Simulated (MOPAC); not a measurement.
**GeSi3H10O2 (SMILES O[SiH]([SiH3])[O][GeH2][SiH3]) at PM7 (COSMO dmso)**

What is the vertical ionisation energy of GeSi3H10O2 at PM7 (COSMO dmso)? 

The calculation is run with MOPAC 23.2.5.

5 further runs of the same task are left out: 3 that didn't finish, 2 set aside as unsound or not needed.

**1. The structure to begin with**

GeSi3H10O2 has 16 atoms, charge 0, and is taken as a singlet. As SMILES, `O[SiH]([SiH3])[O][GeH2][SiH3]`. Geometry: a GFN2-xTB relaxation, a rough one for these elements and not checked as a minimum. This is one conformer, not always the lowest.

Bond lengths: O1–Si2 1.625 Å, Si2–Si3 2.290 Å, Si2–O4 1.630 Å, O4–Ge5 1.760 Å, Ge5–Si6 2.343 Å, O1–H7 0.955 Å, Si2–H8 1.477 Å, Si3–H9 1.475 Å, Si3–H10 1.469 Å, Si3–H11 1.467 Å, Ge5–H12 1.521 Å, Ge5–H13 1.525 Å, Si6–H14 1.465 Å, Si6–H15 1.466 Å, Si6–H16 1.464 Å. Some angles: O1–Si2–Si3 106.0°, O1–Si2–O4 107.0°, Si3–Si2–O4 112.2°, Si2–O4–Ge5 138.5°, O4–Ge5–Si6 108.1°, O1–Si2–H8 108.5°, Si3–Si2–H8 118.0°, O4–Si2–H8 104.7°, Si2–O1–H7 120.7°, Si2–Si3–H9 111.4°.

**2. A single-point energy at PM7 (COSMO dmso)**

Contents of mol.xyz:

```xyz
16
PM7 energy
O      1.019090    -1.488720    -2.391690
Si     0.455960    -1.054920    -0.930110
Si     2.137000    -1.512370     0.556190
O      0.117070     0.537780    -1.004810
Ge    -0.411510     1.824960     0.072980
Si    -2.462810     1.190800     1.010240
H      0.658020    -1.103050    -3.186670
H     -0.851890    -1.707050    -0.719580
H      1.917920    -0.828250     1.844400
H      3.485840    -1.115010     0.132220
H      2.209740    -2.943080     0.872890
H     -0.341260     2.993160    -0.898840
H      0.790630     2.025950     0.990300
H     -3.463730     0.960210    -0.035010
H     -2.308910    -0.035380     1.798290
H     -2.951160     2.254980     1.889200
```

Contents of calc.mop:

```
PM7 1SCF CHARGE=0 PL MULLIK EPS=46.8 AUX(PRECISION=9) THREADS=1
PM7 energy

O   1.01909 1 -1.48872 1 -2.39169 1
Si  0.45596 1 -1.05492 1 -0.93011 1
Si  2.13700 1 -1.51237 1  0.55619 1
O   0.11707 1  0.53778 1 -1.00481 1
Ge -0.41151 1  1.82496 1  0.07298 1
Si -2.46281 1  1.19080 1  1.01024 1
H   0.65802 1 -1.10305 1 -3.18667 1
H  -0.85189 1 -1.70705 1 -0.71958 1
H   1.91792 1 -0.82825 1  1.84440 1
H   3.48584 1 -1.11501 1  0.13222 1
H   2.20974 1 -2.94308 1  0.87289 1
H  -0.34126 1  2.99316 1 -0.89884 1
H   0.79063 1  2.02595 1  0.99030 1
H  -3.46373 1  0.96021 1 -0.03501 1
H  -2.30891 1 -0.03538 1  1.79829 1
H  -2.95116 1  2.25498 1  1.88920 1
```

Started as:

```bash
$ obabel mol.xyz -omop -xk "PM7 1SCF CHARGE=0 PL MULLIK EPS=46.8 AUX(PRECISION=9) THREADS=1" -O calc.mop
$ mopac calc.mop
```

calc.out:

```text
MOPAC v23.2.5
PM7 CALCULATION RESULTS

 *  PM7        - The PM7 Hamiltonian to be used
 *
 *
 *
 *                 CHARGE ON SYSTEM = 0
 *
 *
 *
 *  EPS=46.8   - USE COSMO IMPLICIT SOLVATION MODEL
 *  1SCF       - DO 1 SCF AND THEN STOP
 *  THREADS=1  - MULTI-THREADING NOT USED
 *  AUX        - OUTPUT AUXILIARY INFORMATION
 *  MULLIK     - THE MULLIKEN ANALYSIS TO BE PERFORMED
 *  PL         - MONITOR CONVERGENCE IN DENSITY MATRIX
PM7 1SCF CHARGE=0 PL MULLIK EPS=46.8 AUX(PRECISION=9) THREADS=1
 PM7 energy

   ATOM   CHEMICAL          X               Y               Z
  NUMBER   SYMBOL      (ANGSTROMS)     (ANGSTROMS)     (ANGSTROMS)

     1       O          1.01909000  *  -1.48872000  *  -2.39169000  *
     2      Si          0.45596000  *  -1.05492000  *  -0.93011000  *
     3      Si          2.13700000  *  -1.51237000  *   0.55619000  *
     4       O          0.11707000  *   0.53778000  *  -1.00481000  *
     5      Ge         -0.41151000  *   1.82496000  *   0.07298000  *
     6      Si         -2.46281000  *   1.19080000  *   1.01024000  *
     7       H          0.65802000  *  -1.10305000  *  -3.18667000  *
     8       H         -0.85189000  *  -1.70705000  *  -0.71958000  *
     9       H          1.91792000  *  -0.82825000  *   1.84440000  *
    10       H          3.48584000  *  -1.11501000  *   0.13222000  *
    11       H          2.20974000  *  -2.94308000  *   0.87289000  *
    12       H         -0.34126000  *   2.99316000  *  -0.89884000  *
    13       H          0.79063000  *   2.02595000  *   0.99030000  *
    14       H         -3.46373000  *   0.96021000  *  -0.03501000  *
    15       H         -2.30891000  *  -0.03538000  *   1.79829000  *
    16       H         -2.95116000  *   2.25498000  *   1.88920000  *

          CARTESIAN COORDINATES

    NO.       ATOM           X           Y           Z

     1         O          1.0191     -1.4887     -2.3917
     2        Si          0.4560     -1.0549     -0.9301
     3        Si          2.1370     -1.5124      0.5562
     4         O          0.1171      0.5378     -1.0048
     5        Ge         -0.4115      1.8250      0.0730
     6        Si         -2.4628      1.1908      1.0102
     7         H          0.6580     -1.1031     -3.1867
     8         H         -0.8519     -1.7071     -0.7196
     9         H          1.9179     -0.8283      1.8444
    10         H          3.4858     -1.1150      0.1322
    11         H          2.2097     -2.9431      0.8729
    12         H         -0.3413      2.9932     -0.8988
    13         H          0.7906      2.0259      0.9903
    14         H         -3.4637      0.9602     -0.0350
    15         H         -2.3089     -0.0354      1.7983
    16         H         -2.9512      2.2550      1.8892

           Empirical Formula: H10 O2 Si3 Ge  =    16 atoms

      MOLECULAR POINT GROUP   :   C1

      RHF CALCULATION, NO. OF DOUBLY OCCUPIED LEVELS = 19

 ITERATION   1 PLS= 0.100E+01 0.000E+00 ENERGY     5071.163007 DELTAE 4971.1630070
 ITERATION   2 PLS= 0.117E+01 0.000E+00 ENERGY      -60.465115 DELTAE-5131.6281217
 ITERATION   3 PLS= 0.819E-01 0.000E+00 ENERGY     -115.798030 DELTAE  -55.3329152
 ITERATION   4 PLS= 0.503E-01 0.000E+00 ENERGY     -164.268688 DELTAE  -48.4706578
 ITERATION   5 PLS= 0.228E-01 0.000E+00 ENERGY     -141.180293 DELTAE   23.0883943
 ITERATION   6 PLS= 0.269E-01 0.000E+00 ENERGY     -142.706902 DELTAE   -1.5266089
 ITERATION   7 PLS= 0.167E-01 0.000E+00 ENERGY     -143.754896 DELTAE   -1.0479935
 ITERATION   8 PLS= 0.258E-02 0.000E+00 ENERGY     -143.214326 DELTAE    0.5405693
 ITERATION   9 PLS= 0.967E-03 0.000E+00 ENERGY     -143.217272 DELTAE   -0.0029457
 ITERATION  10 PLS= 0.479E-03 0.000E+00 ENERGY     -143.218514 DELTAE   -0.0012420
 ITERATION  11 PLS= 0.157E-03 0.000E+00 ENERGY     -143.218206 DELTAE    0.0003085
 ITERATION   1 PLS= 0.922E-04 0.000E+00 ENERGY     -151.424016 DELTAE -251.4240159
 ITERATION   2 PLS= 0.173E-01 0.000E+00 ENERGY     -152.283228 DELTAE   -0.8592124
 ITERATION   3 PLS= 0.653E-02 0.000E+00 ENERGY     -152.428633 DELTAE   -0.1454049
 ITERATION   4 PLS= 0.299E-02 0.000E+00 ENERGY     -152.515752 DELTAE   -0.0871193
 ITERATION   5 PLS= 0.597E-03 0.000E+00 ENERGY     -152.478967 DELTAE    0.0367855
 ITERATION   6 PLS= 0.361E-03 0.000E+00 ENERGY     -152.479526 DELTAE   -0.0005589
 ITERATION   7 PLS= 0.227E-03 0.000E+00 ENERGY     -152.480417 DELTAE   -0.0008912
 ITERATION   8 PLS= 0.302E-04 0.000E+00 ENERGY     -152.479868 DELTAE    0.0005493

 -------------------------------------------------------------------------------
 PM7 1SCF CHARGE=0 PL MULLIK EPS=46.8 AUX(PRECISION=9) THREADS=1
 PM7 energy

     1SCF WAS SPECIFIED, SO BFGS WAS NOT USED
     SCF FIELD WAS ACHIEVED

                              PM7 CALCULATION

          FINAL HEAT OF FORMATION =       -152.47987 KCAL/MOL =    -637.97577 KJ/MOL
          VAN DER WAALS AREA      =        201.13 SQUARE ANGSTROMS

          DIELECTRIC ENERGY       =         -0.45478 EV
          COSMO AREA              =        201.13 SQUARE ANGSTROMS
          COSMO VOLUME            =        218.59 CUBIC ANGSTROMS

          IONIZATION POTENTIAL    =          9.851434 EV
          HOMO LUMO ENERGIES (EV) =         -9.851 -0.558
          NO. OF FILLED LEVELS    =         19
          MOLECULAR WEIGHT        =        198.9243         POINT GROUP:  C1

          MOLECULAR DIMENSIONS (Angstroms)

            Atom       Atom       Distance
            H    16    H    10     7.47521
            H     9    H     7     5.18898
            H    11    H    12     4.48642

          SCF CALCULATIONS        =          2

          WALL-CLOCK TIME         =      0.031 SECONDS
          COMPUTATION TIME        =      0.031 SECONDS

   ATOM   CHEMICAL          X               Y               Z
  NUMBER   SYMBOL      (ANGSTROMS)     (ANGSTROMS)     (ANGSTROMS)

     1       O          1.01909000  *  -1.48872000  *  -2.39169000  *
     2      Si          0.45596000  *  -1.05492000  *  -0.93011000  *
     3      Si          2.13700000  *  -1.51237000  *   0.55619000  *
     4       O          0.11707000  *   0.53778000  *  -1.00481000  *
     5      Ge         -0.41151000  *   1.82496000  *   0.07298000  *
     6      Si         -2.46281000  *   1.19080000  *   1.01024000  *
     7       H          0.65802000  *  -1.10305000  *  -3.18667000  *
     8       H         -0.85189000  *  -1.70705000  *  -0.71958000  *
     9       H          1.91792000  *  -0.82825000  *   1.84440000  *
    10       H          3.48584000  *  -1.11501000  *   0.13222000  *
    11       H          2.20974000  *  -2.94308000  *   0.87289000  *
    12       H         -0.34126000  *   2.99316000  *  -0.89884000  *
    13       H          0.79063000  *   2.02595000  *   0.99030000  *
    14       H         -3.46373000  *   0.96021000  *  -0.03501000  *
    15       H         -2.30891000  *  -0.03538000  *   1.79829000  *
    16       H         -2.95116000  *   2.25498000  *   1.88920000  *

                             CARTESIAN COORDINATES

   1    O        1.019090000    -1.488720000    -2.391690000
   2   Si        0.455960000    -1.054920000    -0.930110000
   3   Si        2.137000000    -1.512370000     0.556190000
   4    O        0.117070000     0.537780000    -1.004810000
   5   Ge       -0.411510000     1.824960000     0.072980000
   6   Si       -2.462810000     1.190800000     1.010240000
   7    H        0.658020000    -1.103050000    -3.186670000
   8    H       -0.851890000    -1.707050000    -0.719580000
   9    H        1.917920000    -0.828250000     1.844400000
  10    H        3.485840000    -1.115010000     0.132220000
  11    H        2.209740000    -2.943080000     0.872890000
  12    H       -0.341260000     2.993160000    -0.898840000
  13    H        0.790630000     2.025950000     0.990300000
  14    H       -3.463730000     0.960210000    -0.035010000
  15    H       -2.308910000    -0.035380000     1.798290000
  16    H       -2.951160000     2.254980000     1.889200000

           Empirical Formula: H10 O2 Si3 Ge  =    16 atoms

      MOLECULAR POINT GROUP   :   C1

                  EIGENVALUES
 -29.60777 -27.77602 -19.64645 -19.40818 -17.72900 -17.39527 -15.38279 -14.77568
 -14.22936 -13.23218 -12.78902 -12.68854 -12.55326 -12.41602 -12.35785 -12.24744
 -10.90351 -10.38063  -9.85143  -0.55787  -0.06842   0.59505   0.91761   1.58769
   1.99860   2.47694   2.50920   2.57640   2.65253   3.51881   5.37122   6.66817
   7.69391   8.46259  19.89485  19.92915  20.32137  20.48956  20.76559  20.86806
  21.07008  21.14391  21.20040  21.31545  23.99484  24.83198  24.97789  25.61813
  26.47541

              NET ATOMIC CHARGES AND DIPOLE CONTRIBUTIONS

  ATOM NO.   TYPE          CHARGE      No. of ELECS.   s-Pop       p-Pop       d-Pop
    1          O          -0.720529        6.7205     1.71902     5.00151
    2         Si           0.399895        3.6001     0.87252     2.44037     0.28721
    3         Si           0.000836        3.9992     0.91192     2.99246     0.09478
    4          O          -0.825248        6.8252     1.67391     5.15134
    5         Ge           0.120285        3.8797     1.10604     2.77368
    6         Si           0.001253        3.9987     0.90575     2.98860     0.10440
    7          H           0.404142        0.5959     0.59586
    8          H           0.100086        0.8999     0.89991
    9          H           0.036276        0.9637     0.96372
   10          H           0.035950        0.9641     0.96405
   11          H           0.038759        0.9612     0.96124
   12          H           0.151994        0.8480     0.84801
   13          H           0.134485        0.8655     0.86552
   14          H           0.041040        0.9590     0.95896
   15          H           0.039895        0.9601     0.96010
   16          H           0.040882        0.9591     0.95912
 DIPOLE           X         Y         Z       TOTAL
 POINT-CHG.    -2.587     2.322     5.191     6.248
 HYBRID         0.619     0.749    -2.468     2.652
 SUM           -1.969     3.071     2.723     4.552

          ATOMIC ORBITAL ELECTRON POPULATIONS

     Atom    s        px        py        pz      x^2-y^2     xz        z^2       yz        xy
    1  O   1.71902   1.79704   1.78502   1.41945
    2 Si   0.87252   1.08979   0.63815   0.71243   0.05649   0.05223   0.05818   0.06254   0.05777
    3 Si   0.91192   0.98277   1.02103   0.98867   0.03195   0.01556   0.02199   0.01763   0.00765
    4  O   1.67391   1.87555   1.49651   1.77929
    5 Ge   1.10604   1.08411   0.75118   0.93838
    6 Si   0.90575   0.93658   1.03291   1.01912   0.02570   0.03017   0.00475   0.03126   0.01252
    7  H   0.59586
    8  H   0.89991
    9  H   0.96372
   10  H   0.96405
   11  H   0.96124
   12  H   0.84801
   13  H   0.86552
   14  H   0.95896
   15  H   0.96010
   16  H   0.95912

           MULLIKEN POPULATION ANALYSIS

        MULLIKEN POPULATIONS AND CHARGES

      NO.  ATOM   POPULATION      CHARGE
        1    O     6.872145     -0.872145
        2   Si     3.300990      0.699010
        3   Si     3.749166      0.250834
        4    O     6.955506     -0.955506
        5   Ge     4.170827     -0.170827
        6   Si     3.672394      0.327606
        7    H     0.589076      0.410924
        8    H     0.938299      0.061701
        9    H     1.036805     -0.036805
       10    H     1.039260     -0.039260
       11    H     1.034423     -0.034423
       12    H     0.781794      0.218206
       13    H     0.810242      0.189758
       14    H     1.015731     -0.015731
       15    H     1.017332     -0.017332
       16    H     1.016009     -0.016009

 *                    *
 * JOB ENDED NORMALLY *
 *                    *

 TOTAL JOB TIME:             0.04 SECONDS

 == MOPAC DONE ==
```

Run time: 0.06 s. Hardware: 1 thread of Arm Neoverse N1, shared host.

(Continued in part 2 of 2.)
